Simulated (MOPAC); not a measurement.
# C5H10O2 (4-methyl-1,3-dioxane) at PM7

Aim: the adiabatic ionisation energy of C5H10O2 (4-methyl-1,3-dioxane) at PM7, from 2 runs. 

The calculation is run with MOPAC 23.2.5.

10 further runs of the same task are left out: 10 set aside as unsound or not needed.

### Step 1. The system as given

C5H10O2 has 17 atoms, charge 0, and is taken as a singlet. As SMILES, `CC1CCOCO1`. All atoms were displaced at random from a relaxed shape. This is a higher conformer, about 13 kJ/mol above the lowest found by a separate search. The run starts from this shape.

Some bond lengths: C1–C2 1.526 Å, C2–C3 1.540 Å, C3–C4 1.529 Å, C4–O5 1.423 Å, O5–C6 1.399 Å, C2–O7 1.423 Å, C6–O7 1.401 Å, C1–H8 1.088 Å, C1–H9 1.090 Å, C1–H10 1.072 Å, C2–H11 1.100 Å, C3–H12 1.071 Å, C3–H13 1.103 Å, C4–H14 1.102 Å, C4–H15 1.092 Å, C6–H16 1.099 Å. Some angles: C1–C2–C3 112.8°, C1–C2–O7 113.0°, C3–C2–O7 109.8°, C2–C3–C4 109.5°, C3–C4–O5 110.2°, C4–O5–C6 110.7°, O5–C6–O7 113.2°, C2–O7–C6 114.5°, C1–C2–H11 108.9°, C3–C2–H11 108.6°.

### Step 2. A structure relaxation at PM7

mol.mop reads:

```
PM7 MULLIK DISP GNORM=0.02 PRECISE CYCLES=300 AUX(PRECISION=9) THREADS=1
optimise of C5H10O2

C      0.191624    -1.630825    -0.744808
C      0.887126    -0.303097    -0.459571
C      0.068882     0.912511    -0.934095
C     -1.054727     1.192968     0.063907
O     -0.522385     1.325212     1.377240
C      0.160049     0.163597     1.753787
O      1.236555    -0.142799     0.910454
H      0.755339    -2.437797    -0.281121
H     -0.814538    -1.664517    -0.327664
H      0.157930    -1.802249    -1.801987
H      1.860249    -0.293369    -0.973051
H      0.715212     1.765498    -0.984330
H     -0.348250     0.718388    -1.936894
H     -1.817133     0.397477     0.032259
H     -1.536178     2.145738    -0.164662
H     -0.546125    -0.677811     1.778159
H      0.575985     0.341511     2.739195
```

Started as:

```bash
$ mopac mol.mop
```

mol.out:

```text
MOPAC v23.2.5
PM7 CALCULATION RESULTS
[...]
 *  GNORM      - EXIT WHEN GRADIENT NORM DROPS BELOW 0.020
[...]
           Empirical Formula: C5 H10 O2  =    17 atoms
      MOLECULAR POINT GROUP   :   C1
[...]
 CYCLE:     1 TIME:   0.004 TIME LEFT:  2.00D  GRAD.:    53.372 HEAT: -92.30733
[...]
 CYCLE:    64 TIME:   0.004 TIME LEFT:  2.00D  GRAD.:     0.018 HEAT: -94.88403
[...]
     SCF FIELD WAS ACHIEVED
[...]
                              SUM =        -94.88403 KCAL/MOL = FINAL HEAT OF FORMATION
          TOTAL ENERGY            =      -1339.89618 EV
          ELECTRONIC ENERGY       =      -5969.24749 EV
          CORE-CORE REPULSION     =       4629.35131 EV
          COSMO AREA              =        134.91 SQUARE ANGSTROMS
          COSMO VOLUME            =        129.99 CUBIC ANGSTROMS
          GRADIENT NORM           =          0.01751          =       0.00425 PER ATOM
          IONIZATION POTENTIAL    =         10.003689 EV
          HOMO LUMO ENERGIES (EV) =        -10.004  2.179
          NO. OF FILLED LEVELS    =         21
          MOLECULAR WEIGHT        =        102.1328         POINT GROUP:  C1
[...]
                             CARTESIAN COORDINATES
   1    C        0.190121965    -1.623079626    -0.720455276
   2    C        0.892327649    -0.288336926    -0.470837152
   3    C        0.068260986     0.918922385    -0.943324868
   4    C       -1.060828601     1.197475961     0.050002458
   5    O       -0.549872366     1.282940639     1.367464480
   6    C        0.162297447     0.134325071     1.757063248
   7    O        1.234146490    -0.147199095     0.894621074
   8    H        0.718629266    -2.435621256    -0.204527183
   9    H       -0.842315199    -1.625025725    -0.358351647
  10    H        0.168238164    -1.865812411    -1.787812534
  11    H        1.907672044    -0.284810455    -0.937530082
  12    H        0.729938428     1.806590717    -1.003104372
  13    H       -0.327399779     0.754622902    -1.958867131
[...]
              NET ATOMIC CHARGES AND DIPOLE CONTRIBUTIONS
  ATOM NO.   TYPE          CHARGE      No. of ELECS.   s-Pop       p-Pop
    1          C          -0.501987        4.5020     1.06084     3.44115
    2          C           0.162585        3.8374     1.08309     2.75433
    3          C          -0.379212        4.3792     1.07140     3.30781
    4          C          -0.018025        4.0180     1.08401     2.93401
    5          O          -0.425716        6.4257     1.87555     4.55017
    6          C           0.185592        3.8144     1.11197     2.70244
    7          O          -0.443819        6.4438     1.87249     4.57133
    8          H           0.162250        0.8378     0.83775
    9          H           0.150760        0.8492     0.84924
   10          H           0.152175        0.8478     0.84782
   11          H           0.138444        0.8616     0.86156
   12          H           0.163438        0.8366     0.83656
[...]
 DIPOLE           X         Y         Z       TOTAL
 POINT-CHG.    -1.321    -1.279    -1.878     2.628
 HYBRID         0.020     0.055     0.082     0.101
 SUM           -1.301    -1.224    -1.796     2.533
[...]
 * JOB ENDED NORMALLY *
[...]
```

Wall time 0.16 s (1 thread of Intel Xeon 6975P-C (Granite Rapids), shared host).

The path in brief:

```
step  energy from the first frame kept (eV)  largest force (eV/Å)
   0                                 0.0000                0.9721
   3                                -0.0478                1.3030
   6                                -0.0982                0.4055
   9                                -0.1041                0.2650
  12                                -0.1079                0.1067
  15                                -0.1097                0.0561
  18                                -0.1108                0.0436
  21                                -0.1112                0.0331
  24                                -0.1113                0.0115
  27                                -0.1114                0.0126
  30                                -0.1115                0.0096
  33                                -0.1116                0.0053
  36                                -0.1116                0.0059
  39                                -0.1117                0.0115
  42                                -0.1117                0.0038
  45                                -0.1117                0.0027
  48                                -0.1117                0.0026
  51                                -0.1117                0.0022
  54                                -0.1117                0.0021
  57                                -0.1117                0.0021
  60                                -0.1117                0.0008
  63                                -0.1117                0.0004
```

After the run. Some bond lengths: C1–C2 1.529 Å, C2–C3 1.536 Å, C3–C4 1.529 Å, C4–O5 1.416 Å, O5–C6 1.407 Å, C2–O7 1.415 Å, C6–O7 1.404 Å, C1–H8 1.098 Å, C1–H9 1.094 Å, C1–H10 1.095 Å, C2–H11 1.117 Å, C3–H12 1.109 Å, C3–H13 1.102 Å, C4–H14 1.104 Å, C4–H15 1.106 Å, C6–H16 1.102 Å. Some angles: C1–C2–C3 112.9°, C1–C2–O7 110.8°, C3–C2–O7 110.4°, C2–C3–C4 109.8°, C3–C4–O5 110.4°, C4–O5–C6 113.0°, O5–C6–O7 112.3°, C2–O7–C6 115.4°, C1–C2–H11 110.6°, C3–C2–H11 110.9°.

### Step 3. The doublet cation: a structure relaxation at PM7

c5h10o2.mop reads:

```
PM7 DISP DOUBLET GNORM=0.05 UHF CHARGE=1 CYCLES=300 AUX(PRECISION=6) T=10M THREADS=1
C5H10O2, PM7

C 0.190122 1 -1.623080 1 -0.720455 1
C 0.892328 1 -0.288337 1 -0.470837 1
C 0.068261 1 0.918922 1 -0.943325 1
C -1.060829 1 1.197476 1 0.050002 1
O -0.549872 1 1.282941 1 1.367464 1
C 0.162297 1 0.134325 1 1.757063 1
O 1.234146 1 -0.147199 1 0.894621 1
H 0.718629 1 -2.435621 1 -0.204527 1
H -0.842315 1 -1.625026 1 -0.358352 1
H 0.168238 1 -1.865812 1 -1.787813 1
H 1.907672 1 -0.284810 1 -0.937530 1
H 0.729938 1 1.806591 1 -1.003104 1
H -0.327400 1 0.754623 1 -1.958867 1
H -1.852273 1 0.428737 1 0.014999 1
H -1.511737 1 2.196547 1 -0.096951 1
H -0.514239 1 -0.732615 1 1.829863 1
H 0.647763 1 0.421870 1 2.707592 1
```

Started as:

```bash
$ mopac c5h10o2.mop
```

c5h10o2.out:

```text
MOPAC v23.2.5
PM7 CALCULATION RESULTS
[...]
 *  GNORM      - EXIT WHEN GRADIENT NORM DROPS BELOW 0.050
[...]
           Empirical Formula: C5 H10 O2  =    17 atoms
      MOLECULAR POINT GROUP   :   C1
[...]
 CYCLE:     1 TIME:   0.008 TIME LEFT: 10.00M  GRAD.:    65.178 HEAT:  126.0741
[...]
 CYCLE:    88 TIME:   0.004 TIME LEFT: 10.00M  GRAD.:     0.044 HEAT:  117.3205
[...]
     SCF FIELD WAS ACHIEVED
[...]
                              SUM =        117.32049 KCAL/MOL = FINAL HEAT OF FORMATION
          TOTAL ENERGY            =      -1330.69253 EV
          ELECTRONIC ENERGY       =      -5937.23619 EV
          CORE-CORE REPULSION     =       4606.54366 EV
          COSMO AREA              =        135.93 SQUARE ANGSTROMS
          COSMO VOLUME            =        129.36 CUBIC ANGSTROMS
          GRADIENT NORM           =          0.04390          =       0.01065 PER ATOM
          IONIZATION POTENTIAL    =         15.569591 EV
          ALPHA SOMO LUMO (EV)    =        -15.817 -4.557
          BETA  SOMO LUMO (EV)    =        -15.570 -8.222
          NO. OF ALPHA ELECTRONS  =         21
          NO. OF BETA  ELECTRONS  =         20
          MOLECULAR WEIGHT        =        102.1328         POINT GROUP:  C1
[...]
                             CARTESIAN COORDINATES
   1    C        0.163946143    -1.609258375    -0.841676968
   2    C        0.866262797    -0.318480771    -0.484406253
   3    C        0.134499024     0.947576567    -0.888411611
   4    C       -1.072504068     1.154330747    -0.002253849
   5    O       -0.741133793     1.105245038     1.387554690
   6    C        0.294399627     0.332061708     1.784737866
   7    O        1.088821273    -0.357098993     0.947038717
   8    H        0.656601646    -2.489398884    -0.391326570
   9    H       -0.889755856    -1.639888752    -0.537525052
  10    H        0.186540549    -1.783757160    -1.933416952
  11    H        1.939290240    -0.321129242    -0.831362515
  12    H        0.813780371     1.831394422    -0.852099937
  13    H       -0.171917408     0.896422847    -1.962537400
[...]
              NET ATOMIC CHARGES AND DIPOLE CONTRIBUTIONS
  ATOM NO.   TYPE          CHARGE      No. of ELECS.   s-Pop       p-Pop
    1          C          -0.491340        4.4913     1.06000     3.43134
    2          C           0.123447        3.8766     1.10982     2.76673
    3          C          -0.389528        4.3895     1.06880     3.32073
    4          C          -0.056078        4.0561     1.10671     2.94937
    5          O          -0.188682        6.1887     1.87014     4.31855
    6          C           0.092361        3.9076     1.13341     2.77423
    7          O          -0.192907        6.1929     1.87150     4.32140
    8          H           0.192305        0.8077     0.80770
    9          H           0.170639        0.8294     0.82936
   10          H           0.199547        0.8005     0.80045
   11          H           0.192610        0.8074     0.80739
   12          H           0.194398        0.8056     0.80560
[...]
 DIPOLE           X         Y         Z       TOTAL
 POINT-CHG.    -0.014     0.328     0.900     0.958
 HYBRID         0.000     0.037     0.270     0.273
 SUM           -0.013     0.365     1.170     1.226
[...]
                    (S**2)  =    0.755623
[...]
 * JOB ENDED NORMALLY *
[...]
```

Run time: 0.28 s. Hardware: 1 thread of Intel Xeon 6975P-C (Granite Rapids), shared host.

Steps, from the record of the run:

```
step  energy from the first frame kept (eV)  largest force (eV/Å)
   0                                 0.0000                1.7302
   4                                -0.1863                0.4118
   8                                -0.2397                0.5366
  12                                -0.2975                0.3117
  16                                -0.3437                0.4854
  20                                -0.3601                0.1438
  24                                -0.3651                0.0674
  28                                -0.3695                0.0777
  32                                -0.3757                0.0460
  36                                -0.3784                0.0369
  40                                -0.3789                0.0165
  44                                -0.3791                0.0093
  48                                -0.3792                0.0073
  52                                -0.3793                0.0074
  56                                -0.3795                0.0064
  60                                -0.3795                0.0084
  64                                -0.3795                0.0058
  68                                -0.3796                0.0056
  72                                -0.3796                0.0039
  76                                -0.3796                0.0019
  80                                -0.3796                0.0023
  84                                -0.3796                0.0015
  87                                -0.3796                0.0010
```

After the run. Some bond lengths: C1–C2 1.512 Å, C2–C3 1.517 Å, C3–C4 1.512 Å, C4–O5 1.430 Å, O5–C6 1.352 Å, C2–O7 1.449 Å, C6–O7 1.345 Å, C1–H8 1.105 Å, C1–H9 1.097 Å, C1–H10 1.106 Å, C2–H11 1.128 Å, C3–H12 1.115 Å, C3–H13 1.118 Å, C4–H14 1.113 Å, C4–H15 1.117 Å, C6–H16 1.161 Å. Some angles: C1–C2–C3 115.2°, C1–C2–O7 106.4°, C3–C2–O7 111.1°, C2–C3–C4 110.1°, C3–C4–O5 112.3°, C4–O5–C6 118.9°, O5–C6–O7 124.2°, C2–O7–C6 120.7°, C1–C2–H11 111.5°, C3–C2–H11 112.3°.

### Step 4. Results

At PM7:

| quantity | value |
| --- | --- |
| run 1, PM7: total energy at the end | -49.24028 Eh |
| run 1, PM7: dipole moment | 2.53 D |
| run 1, PM7: HOMO energy | -10.00 eV |
| run 1, PM7: LUMO energy | 2.18 eV |
| run 1, PM7: HOMO–LUMO gap | 12.18 eV |
| run 1, PM7: dispersion energy | -4.54 kJ/mol |
| run 1, PM7: heat of formation | -94.9 kcal/mol |
| doublet cation: total energy at the end | -48.90205 Eh |
| doublet cation: HOMO energy (over α and β) | -15.57 eV |
| doublet cation: LUMO energy (over α and β) | -8.22 eV |
| doublet cation: dispersion energy | -4.70 kJ/mol |
| doublet cation: heat of formation | 117.3 kcal/mol |
| doublet cation: ⟨S²⟩ | 0.756 |
| adiabatic ionisation energy (to the doublet cation, no zero-point term) | 9.202 eV |

**Reading.** The adiabatic ionisation energy (to the doublet cation, no zero-point term) is 9.20 eV (212 kcal/mol). The optimisation (run 1, PM7) took 63 steps and changed the energy by -0.112 eV. Mulliken charges (run 1, PM7) run from -0.64 on C1 to +0.21 on H12. The optimisation (doublet cation) took 87 steps and changed the energy by -0.380 eV.
